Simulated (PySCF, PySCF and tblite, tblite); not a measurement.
# C₅H₈FNO: a path driven as rotation about a bond, and NMR exchange

How fast is rotation about a bond in C₅H₈FNO (`CN(C)/C(F)=C\C=O`), and when do the exchanging lines merge?

Programs: PySCF 2.14.0 with density-fitted response routines of our own, and tblite 0.8.0. All values are computed, except where a source is named. Atoms count from 0 throughout.

## 1. The starting structure

16 atoms, charge 0, multiplicity 1; geometry from: force field or distance geometry start.

Bonds of the start (Å): C0–H10 1.09, C0–H8 1.10, C0–H9 1.09, C0–N1 1.46, C2–H11 1.09, C2–H12 1.11, C2–H13 1.10, C3–C5 1.33, C3–F4 1.38, C5–C6 1.48, C5–H14 1.09, C6–H15 1.10, C6–O7 1.21, N1–C2 1.44, N1–C3 1.39.

## 2. GFN2-xTB relaxation, start minimum

Job settings and geometry (Å):

```
{"job": {"xc": "GFN2-xTB", "basis": "xTB", "kind": "relax"}, "charge": 0, "multiplicity": 1}
C     -1.595500    -1.110700     0.933300
N     -0.624200    -0.200700     0.324500
C     -1.067800     0.458200    -0.877900
C      0.714000    -0.323700     0.686400
F      0.937700    -1.158100     1.760700
C      1.835400     0.226100     0.228300
C      2.031200     1.176400    -0.885700
O      1.497800     1.088900    -1.971600
H     -2.611200    -0.696900     0.870000
H     -1.595100    -2.076900     0.426800
H     -1.403700    -1.272700     1.996700
H     -0.742700    -0.082900    -1.768400
H     -2.176200     0.509100    -0.916800
H     -0.727000     1.498500    -0.912500
H      2.760700     0.002000     0.752600
H      2.759100     1.972300    -0.657800
```

Started as:

```
$ OMP_NUM_THREADS=1 python ens_run.py task.json out
```

One launch serves the whole session.

Output:

```text
step      E/eV     max force
  0    -720.03799    1.921
  1    -720.10485    1.467
  2    -720.14161    0.511
  3    -720.17313    0.841
  4    -720.19950    0.761
  5    -720.21530    0.342
  6    -720.22605    0.266
  7    -720.23716    0.407
  8    -720.24539    0.314
  9    -720.25234    0.225
 10    -720.26013    0.254
 11    -720.27040    0.430
 12    -720.28219    0.422
 13    -720.29230    0.260
 14    -720.29854    0.152
 15    -720.30310    0.220
 16    -720.30755    0.254
 17    -720.31095    0.190
 18    -720.31327    0.139
 19    -720.31517    0.143
 20    -720.31709    0.132
 21    -720.31882    0.110
 22    -720.32024    0.104
 23    -720.32156    0.121
 24    -720.32315    0.139
 25    -720.32500    0.138
 26    -720.32687    0.128
 27    -720.32867    0.109
 28    -720.33049    0.143
 29    -720.33224    0.130
 30    -720.33364    0.085
 31    -720.33469    0.066
 32    -720.33565    0.075
 33    -720.33681    0.105
 34    -720.33829    0.137
 35    -720.34003    0.135
 36    -720.34195    0.107
 37    -720.34413    0.134
 38    -720.34681    0.144
 39    -720.35022    0.164
 40    -720.35390    0.143
 41    -720.35735    0.156
 42    -720.36061    0.149
 43    -720.36359    0.198
 44    -720.36570    0.174
 45    -720.36820    0.118
 46    -720.37013    0.102
 47    -720.37144    0.109
 48    -720.37382    0.135
 49    -720.37594    0.131
 50    -720.37939    0.139
 51    -720.38211    0.147
 52    -720.38378    0.141
 53    -720.38496    0.186
 54    -720.38708    0.135
 55    -720.39083    0.100
 56    -720.39345    0.177
 57    -720.39607    0.150
 58    -720.39881    0.135
 59    -720.40178    0.105
 60    -720.40420    0.116
 61    -720.40580    0.166
 62    -720.40678    0.090
 63    -720.40765    0.057
 64    -720.40827    0.052
 65    -720.40855    0.055
 66    -720.40878    0.036
 67    -720.40892    0.029
 68    -720.40904    0.026
 69    -720.40913    0.026
 70    -720.40921    0.025
 71    -720.40930    0.027
 72    -720.40944    0.033
 73    -720.40964    0.047
 74    -720.40996    0.051
 75    -720.41038    0.062
 76    -720.41089    0.063
 77    -720.41150    0.059
 78    -720.41216    0.068
 79    -720.41278    0.065
 80    -720.41327    0.051
 81    -720.41368    0.051
 82    -720.41409    0.054
 83    -720.41458    0.064
 84    -720.41498    0.086
 85    -720.41538    0.101
 86    -720.41611    0.050
 87    -720.41678    0.040
 88    -720.41754    0.040
 89    -720.41795    0.043
 90    -720.41816    0.033
 91    -720.41828    0.024
 92    -720.41837    0.022
 93    -720.41847    0.016
 94    -720.41854    0.016
 95    -720.41858    0.014
 96    -720.41862    0.016
 97    -720.41866    0.014
 98    -720.41870    0.013
 99    -720.41873    0.013
100    -720.41875    0.013
101    -720.41878    0.014
102    -720.41882    0.014
103    -720.41886    0.012
104    -720.41888    0.012
105    -720.41889    0.010
106    -720.41891    0.009
107    -720.41892    0.008
108    -720.41894    0.010
109    -720.41896    0.010
110    -720.41898    0.010
111    -720.41900    0.011
112    -720.41903    0.015
113    -720.41907    0.018
114    -720.41913    0.021
115    -720.41922    0.025
116    -720.41935    0.035
117    -720.41957    0.047
118    -720.41983    0.058
119    -720.42036    0.073
120    -720.42064    0.094
121    -720.42153    0.074
122    -720.42202    0.075
123    -720.42293    0.095
124    -720.42344    0.088
125    -720.42474    0.096
126    -720.42601    0.092
127    -720.42687    0.166
128    -720.42518    0.230
129    -720.43015    0.096
130    -720.43124    0.089
131    -720.43298    0.096
132    -720.43404    0.113
133    -720.43457    0.224
134    -720.43577    0.234
135    -720.43645    0.044
136    -720.43680    0.036
137    -720.43725    0.043
138    -720.43735    0.032
139    -720.43749    0.030
140    -720.43763    0.020
141    -720.43771    0.026
142    -720.43778    0.027
143    -720.43786    0.034
144    -720.43794    0.021
145    -720.43801    0.020
146    -720.43808    0.014
147    -720.43813    0.015
148    -720.43818    0.021
149    -720.43820    0.015
150    -720.43822    0.013
151    -720.43824    0.010
152    -720.43825    0.009
153    -720.43827    0.010
154    -720.43830    0.012
155    -720.43832    0.013
156    -720.43835    0.011
157    -720.43837    0.010
158    -720.43839    0.013
159    -720.43840    0.010
160    -720.43841    0.006
161    -720.43841    0.006
162    -720.43841    0.005
163    -720.43842    0.004
164    -720.43842    0.002
```

Hardware: 1 thread of AMD EPYC 9R45, shared host.

The energy fell by 0.400 eV, and the atoms moved 0.59 Å (root mean square).

## 3. Relaxed scan, rotation

Job settings and geometry (Å):

```
{"job": {"xc": "GFN2-xTB", "basis": "xTB", "coordinate": [["t", [1, 3, 5, 6], 0.25], ["t", [1, 3, 5, 14], 0.25], ["t", [4, 3, 5, 6], 0.25], ["t", [4, 3, 5, 14], 0.25]], "kind": "drive"}, "charge": 0, "multiplicity": 1}
C     -1.590370    -1.117110     0.941805
N     -0.590517    -0.360266     0.222012
C     -1.109008     0.426367    -0.869880
C      0.650131    -0.221346     0.696122
F      0.796690    -0.804642     1.913155
C      1.792354     0.376640     0.243440
C      2.133074     0.979428    -1.003459
O      1.480019     1.046015    -2.031906
H     -2.264724    -0.446697     1.482969
H     -2.176450    -1.694108     0.225419
H     -1.133345    -1.802053     1.650881
H     -0.298658     0.763023    -1.516911
H     -1.797441    -0.184485    -1.453077
H     -1.649549     1.296932    -0.487919
H      2.598071     0.342226     0.962764
H      3.152126     1.409020    -0.986827
```

Output:

```text
point  coordinate     E/eV
  0     99.000     -720.42428
  1    113.400     -720.38574
  2    127.300     -720.27005
  3    141.100     -720.00819
  4    155.300     -719.62567
  5    171.000     -719.18169
  6    191.300     -719.09250
  7    207.200     -719.42219
  8    222.000     -719.81109
  9    236.200     -720.07860
 10    250.200     -720.23835
 11    264.300     -720.29722
```

The highest point is number 6, 30.7 kcal/mol above the first.

## 4. Nudged elastic band, leg 1

The job, as its differences from that of step 3:

```diff
@@ -1,2 +1,2 @@
-{"job": {"xc": "GFN2-xTB", "basis": "xTB", "coordinate": [["t", [1, 3, 5, 6], 0.25], ["t", [1, 3, 5, 14], 0.25], ["t", [4, 3, 5, 6], 0.25], ["t", [4, 3, 5, 14], 0.25]], "kind": "drive"}, "charge": 0, "multiplicity": 1}
+{"job": {"xc": "GFN2-xTB", "basis": "xTB", "kind": "neb"}, "charge": 0, "multiplicity": 1}
 C     -1.590370    -1.117110     0.941805
```

Output:

```text
image   E - E0 / eV
  0       0.0000
  1       0.0098
  2       0.0560
  3       1.4300
  4       0.5084
  5       0.2025
  6       0.1327
```

Hardware: 1 thread of AMD EPYC 9R45, shared host.

The run did not converge, so its numbers are no properties of the molecule.

## 5. Saddle search, leg 1

Job settings and geometry (Å):

```
{"job": {"xc": "GFN2-xTB", "basis": "xTB", "kind": "saddle"}, "charge": 0, "multiplicity": 1}
C     -1.698104    -0.625021     1.157324
N     -0.622148    -0.395444     0.223008
C     -0.998065    -0.180435    -1.156111
C      0.650021    -0.320062     0.555047
F      0.848407    -0.404125     1.891105
C      1.732220     0.010702    -0.270864
C      2.238898     1.323111    -0.330780
O      1.803494     2.331838     0.210373
H     -2.277344     0.293162     1.274554
H     -2.356201    -1.408494     0.779106
H     -1.308931    -0.921883     2.127727
H     -1.137555     0.886400    -1.340697
H     -0.216286    -0.545383    -1.817796
H     -1.927384    -0.704489    -1.366664
H      2.190265    -0.742406    -0.885665
H      3.078714     1.402530    -1.049666
```

Output:

```text
step      E/eV     max force
  0    -719.09250   0.4869
  1    -719.06433   0.3641
  2    -719.03635   0.2381
  3    -719.01801   0.2706
  4    -719.01077   0.5916
  5    -719.02417   0.1323
  6    -719.02835   0.0424
  7    -719.03126   0.1400
  8    -719.02991   0.0241
  9    -719.03172   0.0492
 10    -719.03066   0.0160
 11    -719.03172   0.0172
 12    -719.03273   0.0239
 13    -719.03376   0.0311
 14    -719.03477   0.0291
 15    -719.03609   0.0370
 16    -719.03729   0.0303
 17    -719.03856   0.0676
 18    -719.03791   0.0179
 19    -719.03867   0.0245
 20    -719.03933   0.0303
 21    -719.03989   0.0202
 22    -719.04037   0.0428
 23    -719.04015   0.0102
 24    -719.04042   0.0145
 25    -719.04062   0.0167
 26    -719.04076   0.0062
 27    -719.04081   0.0228
 28    -719.04080   0.0030
lowest wavenumbers (cm-1): -707.3 81.6 88.8 122.7 139.9 185.0
```

Point group C1; 1 imaginary mode, 707i cm⁻¹, carried by H14, F4. Steps downhill from it reached both ends.

## 6. Shieldings, start: PBE0/pcSseg-1 in tetrahydrofuran

Job settings and geometry (Å):

```
{"job": {"kind": "nmr", "xc": "PBE0", "basis": "pcSseg-1", "solvent": "tetrahydrofuran", "pop": false}, "charge": 0, "multiplicity": 1}
C     -1.590370    -1.117110     0.941805
N     -0.590517    -0.360266     0.222012
C     -1.109008     0.426367    -0.869880
C      0.650131    -0.221346     0.696122
F      0.796690    -0.804642     1.913155
C      1.792354     0.376640     0.243440
C      2.133074     0.979428    -1.003459
O      1.480019     1.046015    -2.031906
H     -2.264724    -0.446697     1.482969
H     -2.176450    -1.694108     0.225419
H     -1.133345    -1.802053     1.650881
H     -0.298658     0.763023    -1.516911
H     -1.797441    -0.184485    -1.453077
H     -1.649549     1.296932    -0.487919
H      2.598071     0.342226     0.962764
H      3.152126     1.409020    -0.986827
```

Output:

```text
coarse grid: 13624 points
cycle   1  E = -424.4039346201  dE =  1.284e+00  |g| = 9.036e-01  |ddm| = 3.554e+00
cycle   2  E = -423.9394806206  dE =  4.645e-01  |g| = 1.741e+00  |ddm| = 2.648e+00
cycle   3  E = -424.5583473469  dE = -6.189e-01  |g| = 1.802e-01  |ddm| = 2.091e+00
cycle   4  E = -424.5637405327  dE = -5.393e-03  |g| = 9.314e-02  |ddm| = 2.040e-01
cycle   5  E = -424.5652046413  dE = -1.464e-03  |g| = 1.797e-02  |ddm| = 6.493e-02
cycle   6  E = -424.5652728641  dE = -6.822e-05  |g| = 6.062e-03  |ddm| = 1.734e-02
cycle   7  E = -424.5652798256  dE = -6.962e-06  |g| = 2.202e-03  |ddm| = 5.539e-03
final grid: 132824 points
cycle   8  E = -424.6270023193  dE = -2.222e-05  |g| = 1.366e-02  |ddm| = 2.908e-02
cycle   9  E = -424.6269188897  dE =  8.343e-05  |g| = 2.498e-02  |ddm| = 3.126e-02
cycle  10  E = -424.6270406177  dE = -1.217e-04  |g| = 2.059e-03  |ddm| = 2.155e-02
cycle  11  E = -424.6270415088  dE = -8.911e-07  |g| = 3.180e-04  |ddm| = 1.718e-03
cycle  12  E = -424.6270415213  dE = -1.254e-08  |g| = 2.047e-04  |ddm| = 3.571e-04
cycle  13  E = -424.6270415286  dE = -7.266e-09  |g| = 4.136e-05  |ddm| = 1.374e-04
cycle  14  E = -424.6270415289  dE = -3.095e-10  |g| = 1.504e-05  |ddm| = 4.268e-05
converged SCF energy = -424.6270415289

GIAO shielding tensors (ppm)
atom      isotropic    diamagn.    paramagn.     s11        s22        s33       span
  0 C      147.805     245.294     -97.489    123.239    134.348    185.827     62.588
  1 N      149.901     333.354    -183.453     72.282    173.830    203.591    131.310
  2 C      148.549     249.837    -101.288    126.819    134.081    184.748     57.928
  3 C       16.638     250.685    -234.047    -69.655     50.925     68.644    138.299
  4 F      238.614     477.888    -239.274    162.985    252.025    300.834    137.849
  5 C      103.380     258.587    -155.207     27.635    137.674    144.829    117.194
  6 C       -1.828     242.898    -244.726    -94.957    -16.279    105.753    200.711
  7 O     -214.398     407.595    -621.993   -731.230   -270.298    358.336   1089.566
  8 H       28.663      28.778      -0.114     24.820     25.861     35.310     10.490
  9 H       28.949      29.125      -0.176     24.476     27.029     35.343     10.867
 10 H       27.778      29.727      -1.949     22.536     28.101     32.696     10.160
 11 H       25.029      30.530      -5.500     17.319     23.889     33.881     16.562
 12 H       28.951      31.091      -2.140     24.790     27.076     34.986     10.197
 13 H       29.004      30.918      -1.914     24.829     26.620     35.562     10.733
 14 H       26.627      31.206      -4.579     23.906     25.266     30.710      6.804
 15 H       22.562      25.159      -2.597     19.478     22.497     25.710      6.232
```

Run time: 11 s. Hardware: 1 thread of AMD EPYC 9R45, shared host; peak memory 0.88 GiB.

This run: HOMO -6.43 eV, LUMO -1.03 eV; dipole 4.69 D.

[end of part 1 of 2]
